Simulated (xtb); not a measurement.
# One shape, several levels: Si2PH6Cl (SMILES [SiH3][SiH](P)Cl)

We compute a comparison of 3 runs (GFN-FF, GFN2-xTB, GFN1-xTB) of Si2PH6Cl. 

The calculation is run with xtb 6.7.1.

1 further run of the same task is left out (it didn't finish).

## Step 1: The molecule

Si2PH6Cl: 10 atoms, total charge 0, spin state singlet. As SMILES, `[SiH3][SiH](P)Cl`. The shape is that of a GFN2-xTB optimisation. This is one conformer, not always the lowest.

Bond lengths: Si1–Si2 2.337 Å, Si2–P3 2.253 Å, Si2–Cl4 2.039 Å, Si1–H5 1.466 Å, Si1–H6 1.466 Å, Si1–H7 1.463 Å, Si2–H8 1.471 Å, P3–H9 1.385 Å, P3–H10 1.383 Å. Some angles: Si1–Si2–P3 116.8°, Si1–Si2–Cl4 110.4°, P3–Si2–Cl4 105.2°, Si1–Si2–H8 114.5°, P3–Si2–H8 103.8°, Cl4–Si2–H8 105.0°, Si2–Si1–H5 112.0°, Si2–Si1–H6 109.7°, Si2–Si1–H7 112.3°, Si2–P3–H9 95.3°.

## Step 2: Energy and forces at GFN-FF (run 1)

Input file struc.xyz:

```xyz
10

Si    -1.05392     1.19193     0.28246
Si    -0.05870    -0.66981    -0.71926
P      1.94629    -1.30739     0.08719
Cl    -1.25860    -2.30766    -0.52897
H     -1.27965     0.98951     1.71702
H     -0.17437     2.35681     0.14665
H     -2.34128     1.52751    -0.32565
H      0.17190    -0.53266    -2.16538
H      1.58027    -1.22218     1.42018
H      2.46806    -0.02606     0.08576
```

On the command line:

```bash
$ xtb --chrg 0 --gff --grad -- struc.xyz > out.txt 2> xtb.err
```

What it wrote:

```text
* xtb version 6.7.1
[...]
         ::                     SUMMARY                     ::
         :::::::::::::::::::::::::::::::::::::::::::::::::::::
         :: total energy              -0.801813745486 Eh    ::
         :: gradient norm              0.030244802535 Eh/a0 ::
         ::.................................................::
         :: bond energy               -0.840983388048 Eh    ::
         :: angle energy               0.020323820390 Eh    ::
         :: torsion energy             0.000016343009 Eh    ::
         :: repulsion energy           0.034224970578 Eh    ::
         :: electrostat energy        -0.008804012953 Eh    ::
         :: dispersion energy         -0.006536303597 Eh    ::
         :: HB energy                 -0.000000488186 Eh    ::
         :: XB energy                  0.000000000000 Eh    ::
         :: bonded atm energy         -0.000054686679 Eh    ::
         :: external energy            0.000000000000 Eh    ::
         :: add. restraining           0.000000000000 Eh    ::
         :: total charge              -0.000000000000 e     ::
[...]
molecular dipole:
                 x           y           z       tot (Debye)
 q only:        0.450       0.895       0.134       2.570
           -------------------------------------------------
          | TOTAL ENERGY               -0.801813745486 Eh   |
          | GRADIENT NORM               0.030244802535 Eh/α |
           -------------------------------------------------
########################################################################
[WARNING] Runtime exception occurred
-1- gfnff_setup: Could not read topology file.
########################################################################
[...]
```

Standard error:

```text
normal termination of xtb
```

Run time: 0.022 s. Hardware: 1 thread of Intel Xeon 6975P-C (Granite Rapids), shared host.

## Step 3: Energy and forces at GFN2-xTB (run 2)

Input file .CHRG:

```
0
```

Input file .UHF:

```
0
```

Input file mol.coord:

```
$coord
     -1.991620157266      2.252421259725      0.533772041162  si
     -0.110926923516     -1.265757455536     -1.359204412398  si
      3.677955059098     -2.470609038074      0.164765220806  p
     -2.378409300454     -4.360845388754     -0.999608428143  cl
     -2.418188035377      1.869902897578      3.244697550505  h
     -0.329511544351      4.453725427779      0.277128336176  h
     -4.424377981064      2.886575552627     -0.615389312484  h
      0.324843920823     -1.006581517543     -4.091975155742  h
      2.986277502962     -2.309585474995      2.683751247671  h
      4.663957459144     -0.049246262808      0.162062912448  h
$end
```

On the command line:

```bash
$ xtb mol.coord --json --gfn2 --grad > mol.out 2> xtb.err
```

What it wrote:

```text
* xtb version 6.7.1
[...]
          :  # basis functions                  46          :
[...]
          :  # electrons                        26          :
[...]
          :  Hamiltonian                  GFN2-xTB          :
[...]
          :  net charge                          0          :
          :  unpaired electrons                  0          :
[...]
   *** convergence criteria satisfied after 16 iterations ***
[...]
         ::                     SUMMARY                     ::
         :::::::::::::::::::::::::::::::::::::::::::::::::::::
         :: total energy             -13.615641071281 Eh    ::
         :: gradient norm              0.000198479039 Eh/a0 ::
         :: HOMO-LUMO gap              3.943249253462 eV    ::
         ::.................................................::
         :: SCC energy               -13.690005224500 Eh    ::
         :: -> isotropic ES            0.029347935681 Eh    ::
         :: -> anisotropic ES         -0.002641870215 Eh    ::
         :: -> anisotropic XC          0.002941418820 Eh    ::
         :: -> dispersion             -0.008189527065 Eh    ::
         :: repulsion energy           0.074364153219 Eh    ::
         :: add. restraining           0.000000000000 Eh    ::
         :: total charge               0.000000000000 e     ::
         :::::::::::::::::::::::::::::::::::::::::::::::::::::
[...]
        13        2.0000           -0.3774425             -10.2707 (HOMO)
        14                         -0.2325307              -6.3275 (LUMO)
[...]
     #   Z          covCN         q      C6AA      α(0)
     1  14 si       3.688     0.388   100.050    19.161
     2  14 si       3.581     0.431   100.133    19.238
     3  15 p        2.889    -0.249   171.894    23.559
     4  17 cl       0.811    -0.286   108.183    15.911
     5   1 h        0.918    -0.079     4.893     3.460
     6   1 h        0.918    -0.096     5.420     3.641
     7   1 h        0.918    -0.085     5.060     3.518
     8   1 h        0.916    -0.069     4.587     3.350
     9   1 h        0.977     0.031     2.570     2.505
    10   1 h        0.977     0.014     2.811     2.620
[...]
molecular dipole:
                 x           y           z       tot (Debye)
 q only:       -0.319       1.367       0.000
   full:       -0.169       0.987       0.058       2.549
molecular quadrupole (traceless):
[...]
          | TOTAL ENERGY              -13.615641071281 Eh   |
          | GRADIENT NORM               0.000198479039 Eh/α |
          | HOMO-LUMO GAP               3.943249253462 eV   |
           -------------------------------------------------
[...]
```

Standard error:

```text
normal termination of xtb
```

It took 0.034 s on 1 thread of Intel Xeon 6975P-C (Granite Rapids), shared host.

## Step 4: Energy and gradient at GFN1-xTB (run 3)

mol.coord is that of step 3.

On the command line:

```bash
$ xtb --json -c 0 --grad --gfn 1 -- mol.coord > run.log 2> xtb.err
```

What it wrote:

```text
* xtb version 6.7.1
[...]
          :  # basis functions                  52          :
[...]
          :  # electrons                        26          :
[...]
          :  Hamiltonian                  GFN1-xTB          :
[...]
          :  net charge                          0          :
          :  unpaired electrons                  0          :
[...]
   *** convergence criteria satisfied after 10 iterations ***
[...]
         ::                     SUMMARY                     ::
         :::::::::::::::::::::::::::::::::::::::::::::::::::::
         :: total energy             -13.901222532937 Eh    ::
         :: gradient norm              0.019690812317 Eh/a0 ::
         :: HOMO-LUMO gap              3.959072033650 eV    ::
         ::.................................................::
         :: SCC energy               -13.981064590993 Eh    ::
         :: -> electrostatic           0.005900525363 Eh    ::
         :: repulsion energy           0.084537722095 Eh    ::
         :: dispersion energy         -0.004695664039 Eh    ::
         :: halogen bond corr.         0.000000000000 Eh    ::
         :: add. restraining           0.000000000000 Eh    ::
         :: total charge              -0.000000000000 e     ::
         :::::::::::::::::::::::::::::::::::::::::::::::::::::
[...]
        13        2.0000           -0.3950324             -10.7494 (HOMO)
        14                         -0.2495392              -6.7903 (LUMO)
[...]
     #   Z sym  total        # sym  WBO       # sym  WBO       # sym  WBO
 ---------------------------------------------------------------------------
     1  14 si   3.954 --     2 si   0.985     6 h    0.922     7 h    0.918
                             5 h    0.916     3 p    0.101
     2  14 si   4.646 --     4 cl   1.389     3 p    1.141     1 si   0.985
                             8 h    0.903
     3  15 p    3.155 --     2 si   1.141    10 h    0.937     9 h    0.931
                             1 si   0.101
     4  17 cl   1.482 --     2 si   1.389
     5   1 h    0.989 --     1 si   0.916
     6   1 h    0.988 --     1 si   0.922
     7   1 h    0.989 --     1 si   0.918
     8   1 h    0.991 --     2 si   0.903
     9   1 h    1.002 --     3 p    0.931
    10   1 h    1.002 --     3 p    0.937
[...]
          | TOTAL ENERGY              -13.901222532937 Eh   |
          | GRADIENT NORM               0.019690812317 Eh/α |
          | HOMO-LUMO GAP               3.959072033650 eV   |
           -------------------------------------------------
[...]
```

Standard error:

```text
normal termination of xtb
```

Run time: 0.034 s. Hardware: 1 thread of Intel Xeon 6975P-C (Granite Rapids), shared host.

## Step 5: All runs side by side

```
run     level  energy (Eh)  dipole moment (D)  dispersion energy (kJ/mol)  largest force (eV/Å)  wall time
  1    GFN-FF    -0.801814               2.57                      -17.16                 1.018    0.022 s
  2  GFN2-xTB   -13.615641               2.55                      -21.50                 0.006    0.034 s
  3  GFN1-xTB   -13.901223               1.71                      -12.33                 0.555    0.034 s
```

## Step 6: Results

| quantity | value |
| --- | --- |
| run 3: total energy | -13.90122 Eh |
| run 3: dipole moment | 1.71 D |
| run 3: HOMO energy | -10.75 eV |
| run 3: LUMO energy | -6.79 eV |
| run 3: HOMO–LUMO gap | 3.96 eV |
| run 3: dispersion energy | -12.33 kJ/mol |
| run 3: largest force on an atom | 0.555 eV/Å |

What this shows: The dipole moment (its size) runs from 1.71 D (GFN1-xTB) to 2.57 D (GFN-FF). Force-field and semi-empirical energies have zeros of their own, so their totals don't compare. All runs together took 0.09 s, the longest 0.034 s.
